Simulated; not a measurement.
# CH7AlOSi2: molecular dynamics, part 2 of 2

Aim: follow the molecule's vibrations and see whether its bonds hold. The start is relaxed first. Runs: 132 steps of 0.5 fs under a Langevin thermostat at 100 K; 150 steps of 0.25 fs under a Nosé-Hoover thermostat at 300 K. SMILES of the start: [OH][Al]1[CH2][SiH2][SiH2]1.

RKS B3LYP-D4/6-31G. Earlier steps stand in the parts before.

### Step 8. The log goes on: dynamics from the start

The log, continued, shortened:

```text
md step    75: t =    18.75 fs  T =   104.0 K  F+E_penalty+E_count = -25549.35983776 eV  E_kin = 0.134492 eV  conserved = -25549.23300814 eV  (24 SCF iters)
[...]
md step    94: t =    23.50 fs  T =   123.6 K  F+E_penalty+E_count = -25549.37871736 eV  E_kin = 0.159735 eV  conserved = -25549.23300720 eV  (24 SCF iters)
[...]
md step   113: t =    28.25 fs  T =   168.8 K  F+E_penalty+E_count = -25549.42732502 eV  E_kin = 0.218209 eV  conserved = -25549.23305409 eV  (24 SCF iters)
[...]
md step   132: t =    33.00 fs  T =   216.3 K  F+E_penalty+E_count = -25549.47333539 eV  E_kin = 0.279564 eV  conserved = -25549.23310925 eV  (24 SCF iters)
[...]
md step   149: t =    37.25 fs  T =   182.2 K  F+E_penalty+E_count = -25549.41429309 eV  E_kin = 0.235545 eV  conserved = -25549.23303471 eV  (24 SCF iters)
[...]
Atom 2 at     0.325281    -1.155403     0.874452 Å, force    -0.705172    -0.673036    -0.599018 eV/Å
Atom 3 at    -0.003299    -1.212432    -1.092402 Å, force     0.844809    -0.272036     0.236831 eV/Å
Atom 4 at    -0.061804     1.180324    -1.411758 Å, force     0.017832    -0.107751    -0.001059 eV/Å
Atom 5 at    -0.306097     2.386574     3.085380 Å, force     0.218708    -1.031841    -0.684844 eV/Å
Atom 6 at    -0.407054    -1.841459     1.359394 Å, force     0.347267     0.434642     0.010274 eV/Å
Atom 7 at     1.330947    -1.541502     1.136098 Å, force    -0.310940     0.400880    -0.132843 eV/Å
Atom 8 at     1.044514    -2.069900    -1.779025 Å, force    -0.176541     0.164769    -0.035379 eV/Å
Atom 9 at    -1.373217    -1.748094    -1.441321 Å, force     0.059168     0.055624     0.106732 eV/Å
Atom 10 at    -1.248261     1.470068    -2.290978 Å, force    -0.008081     0.291874     0.121531 eV/Å
Atom 11 at     1.153134     1.971461    -1.893164 Å, force    -0.238417    -0.326932    -0.002342 eV/Å
Dipole moment:    -0.092338     0.297494     0.147905 e Å
```

Wall time 11 min (1 thread of Arm Neoverse V2, shared host); peak memory 0.17 GiB.

### Step 9. The trajectory

One step in 6; energies are changes from step 0:

| time (fs) | T (K) | potential energy change (meV/atom) | conserved energy change (meV/atom) |
| --- | --- | --- | --- |
| 0.0 | 300 | 0.0 | 0.00 |
| 1.5 | 270 | 3.3 | 0.02 |
| 3.0 | 237 | 6.8 | 0.02 |
| 4.5 | 228 | 7.8 | 0.01 |
| 6.0 | 193 | 11.6 | 0.01 |
| 7.5 | 156 | 15.6 | 0.02 |
| 9.0 | 130 | 18.4 | 0.01 |
| 10.5 | 109 | 20.7 | 0.02 |
| 12.0 | 103 | 21.5 | 0.01 |
| 13.5 | 97 | 22.2 | 0.01 |
| 15.0 | 96 | 22.4 | 0.02 |
| 16.5 | 123 | 19.6 | 0.01 |
| 18.0 | 116 | 20.4 | 0.01 |
| 19.5 | 101 | 22.2 | 0.03 |
| 21.0 | 126 | 19.6 | 0.01 |
| 22.5 | 134 | 18.9 | 0.01 |
| 24.0 | 123 | 20.3 | 0.02 |
| 25.5 | 145 | 18.1 | 0.01 |
| 27.0 | 162 | 16.6 | 0.01 |
| 28.5 | 171 | 16.0 | 0.02 |
| 30.0 | 193 | 14.0 | 0.01 |
| 31.5 | 209 | 12.6 | 0.01 |
| 33.0 | 216 | 12.3 | 0.01 |
| 34.5 | 209 | 13.6 | 0.01 |
| 36.0 | 182 | 16.9 | 0.02 |
| 37.5 | 185 | 17.0 | 0.02 |

time (fs), T (K) and a bar:
```
      0.0        300 ##############################
      1.8        262 #########################
      3.2        235 #####################
      5.0        220 ##################
      6.5        179 ############
      8.2        143 #######
      9.8        118 ####
     11.5        103 #
     13.0        100 #
     14.8         94 
     16.2        119 ####
     18.0        116 ###
     19.5        101 #
     21.2        131 #####
     22.8        132 ######
     24.5        127 #####
     26.0        153 #########
     27.8        166 ##########
     29.2        180 #############
     31.0        206 ################
     32.5        214 ##################
     34.2        213 #################
     35.8        185 #############
     37.5        185 #############
```

### Step 10. Frames from the trajectory

Extended XYZ, with forces in eV/Å:

```xyz
12
time_fs=4.8 T=225 dE=0.0979
O    -0.158    1.607    2.555   -0.046   -0.126   -0.045
Al   -0.018    0.774    1.068   -0.120    0.065   -0.075
C     0.224   -1.169    0.819    0.278   -0.959    0.234
Si    0.039   -1.224   -1.099   -0.136    0.013   -0.779
Si   -0.098    1.169   -1.379    0.682    0.175   -0.076
H    -0.413    2.425    2.979    0.015    0.203    0.143
H    -0.515   -1.894    1.225    0.300    0.528    0.192
H     1.224   -1.512    1.168   -0.392    0.128   -0.147
H     1.050   -1.986   -1.941    0.001    0.220    0.296
H    -1.293   -1.809   -1.474   -0.104   -0.076    0.108
H    -1.309    1.791   -2.007   -0.083   -0.064   -0.095
H     1.147    1.758   -2.065   -0.393   -0.107    0.243
12
time_fs=9.5 T=122 dE=0.2318
O    -0.143    1.596    2.563   -0.513    0.848    0.500
Al   -0.028    0.776    1.064   -0.168   -0.011   -0.284
C     0.221   -1.166    0.817    0.174   -0.029   -0.417
Si    0.053   -1.223   -1.088   -0.834    0.106   -1.061
Si   -0.099    1.168   -1.388    0.096    0.033    0.240
H    -0.505    2.422    2.944    0.444   -0.685   -0.260
H    -0.492   -1.898    1.157   -0.512   -0.148    0.730
H     1.183   -1.472    1.196    0.693   -0.248    0.204
H     0.926   -2.047   -2.010    0.230    0.177    0.293
H    -1.345   -1.725   -1.409    0.120   -0.043    0.180
H    -1.298    1.860   -1.997    0.055   -0.240   -0.052
H     1.126    1.714   -2.040    0.215    0.239   -0.076
12
time_fs=14.0 T=93 dE=0.2709
O    -0.134    1.590    2.574    0.112   -0.663   -0.366
Al   -0.038    0.778    1.059   -0.078   -0.031   -0.175
C     0.223   -1.168    0.813    0.728   -1.019    0.896
Si    0.061   -1.222   -1.086   -1.279    0.249   -0.720
Si   -0.100    1.168   -1.395    0.209    0.017    0.328
H    -0.541    2.377    2.907   -0.222    0.818    0.482
H    -0.529   -1.893    1.212    0.498    0.632    0.069
H     1.223   -1.466    1.241   -0.737    0.116   -0.406
H     0.852   -2.071   -2.020    0.434   -0.038    0.067
H    -1.376   -1.655   -1.315    0.113   -0.105    0.019
H    -1.281    1.882   -1.999   -0.022   -0.245   -0.111
H     1.137    1.714   -2.024    0.243    0.270   -0.083
12
time_fs=18.8 T=104 dE=0.2612
O    -0.125    1.581    2.584   -0.810    1.009    0.328
Al   -0.050    0.780    1.052    0.069   -0.103   -0.114
C     0.236   -1.182    0.819    0.039    0.735   -0.077
Si    0.061   -1.219   -1.089   -1.032    0.041   -0.276
Si   -0.098    1.169   -1.400    0.941    0.265    0.105
H    -0.575    2.395    2.920    0.689   -0.895   -0.292
H    -0.508   -1.797    1.303   -0.402   -0.358    0.153
H     1.184   -1.456    1.232    0.944   -0.339    0.243
H     0.857   -2.099   -2.010    0.192    0.071    0.159
H    -1.389   -1.605   -1.213   -0.071   -0.211   -0.249
H    -1.270    1.855   -2.027   -0.149   -0.152   -0.201
H     1.183    1.762   -2.017   -0.409   -0.065    0.222
12
time_fs=23.5 T=124 dE=0.2423
O    -0.122    1.578    2.594    0.294   -1.203   -0.968
Al   -0.062    0.780    1.044    0.272   -0.051    0.335
C     0.253   -1.189    0.829    0.692    0.222    0.876
Si    0.052   -1.215   -1.094   -0.848   -0.237    0.120
Si   -0.090    1.171   -1.405    0.275    0.198    0.108
H    -0.533    2.354    2.929   -0.444    1.196    0.632
H    -0.524   -1.738    1.405    0.400   -0.065   -0.548
H     1.252   -1.491    1.238   -0.645    0.142   -0.339
H     0.903   -2.113   -1.967   -0.056    0.163    0.191
H    -1.411   -1.596   -1.162    0.064   -0.183   -0.404
H    -1.282    1.792   -2.093    0.069   -0.201   -0.034
H     1.161    1.805   -1.972   -0.073    0.020    0.029
12
time_fs=28.0 T=167 dE=0.1953
O    -0.121    1.569    2.596   -0.733    1.019    0.116
Al   -0.071    0.781    1.039    0.334   -0.036    0.506
C     0.278   -1.189    0.850   -0.138    0.853   -0.276
Si    0.037   -1.214   -1.098   -0.672   -0.109    0.658
Si   -0.080    1.175   -1.408   -0.455   -0.146    0.228
H    -0.500    2.397    2.992    0.609   -1.082   -0.530
H    -0.493   -1.714    1.420   -0.013   -0.391   -0.207
H     1.253   -1.515    1.201    0.286   -0.068    0.085
H     0.944   -2.098   -1.892    0.045   -0.033   -0.075
H    -1.421   -1.624   -1.190    0.170   -0.110   -0.363
H    -1.285    1.693   -2.165    0.142   -0.102    0.081
H     1.128    1.853   -1.923    0.424    0.204   -0.223
12
time_fs=32.8 T=215 dE=0.1482
O    -0.126    1.565    2.596    0.208   -1.256   -1.239
Al   -0.078    0.781    1.037    0.359    0.008    0.844
C     0.305   -1.175    0.868   -0.285    0.315   -0.659
Si    0.017   -1.212   -1.098    0.153   -0.108    0.666
Si   -0.071    1.178   -1.410    0.192   -0.020    0.062
H    -0.399    2.356    3.021   -0.330    1.169    0.635
H    -0.457   -1.764    1.391    0.047   -0.155   -0.004
H     1.293   -1.547    1.169   -0.081    0.202   -0.019
H     0.995   -2.085   -1.823   -0.004   -0.003   -0.136
H    -1.401   -1.679   -1.296    0.014   -0.067   -0.178
H    -1.263    1.567   -2.231   -0.060    0.161    0.015
H     1.156    1.933   -1.907   -0.213   -0.245    0.012
12
time_fs=37.5 T=185 dE=0.2039
O    -0.132    1.554    2.586   -0.312    1.081    0.383
Al   -0.083    0.781    1.042    0.264   -0.017    0.597
C     0.325   -1.155    0.875   -0.705   -0.673   -0.599
Si   -0.003   -1.212   -1.092    0.845   -0.272    0.237
Si   -0.062    1.180   -1.412    0.018   -0.108   -0.001
H    -0.306    2.387    3.085    0.219   -1.032   -0.685
H    -0.407   -1.841    1.359    0.347    0.435    0.010
H     1.331   -1.542    1.136   -0.311    0.401   -0.133
H     1.044   -2.070   -1.779   -0.176    0.165   -0.035
H    -1.373   -1.748   -1.441    0.059    0.056    0.107
H    -1.248    1.470   -2.291   -0.008    0.292    0.121
H     1.153    1.972   -1.893   -0.238   -0.327   -0.002
```

On run 2: Against a set 300 K the second half averages 165 K, going from 104 to 185 K over that half; 17 meV/atom has gone into potential energy, and a thermostat that acts over some 50 fs has not made it up in 38 fs. The conserved energy strays from its start by at most 0.03 meV/atom, 0.1 % of the mean kinetic energy, which is good for a step of 0.25 fs. No bond forms or breaks.

### Step 11. Summary of results

What follows sums up all 2 parts.

```
                                     quantity                                    value
                      relaxation of the start                 10 moves, 1.437 eV lower
                                run 1: length                      132 steps of 0.5 fs
      run 1: temperature, first and last step                              92 and 91 K
              run 1: temperature, second half              mean 99 K, from 51 to 143 K
         run 1: potential energy, second half   +7 meV/atom from this run's first step
                run 1: bonds formed or broken                                        0
                                run 2: length                     150 steps of 0.25 fs
      run 2: temperature, first and last step                            300 and 185 K
              run 2: temperature, second half            mean 165 K, from 100 to 217 K
         run 2: potential energy, second half  +17 meV/atom from this run's first step
run 2: largest change of the conserved energy                            0.03 meV/atom
                run 2: bonds formed or broken                                        0
```

**Reading.** Mean temperatures of the second halves: 99 K, 165 K. No bond formed or broke in any run. 38 fs on 12 atoms is far too short and small for converged averages. The nuclei move classically, without zero-point motion, which matters most for hydrogen. The basis is very small, so the numbers are rough.
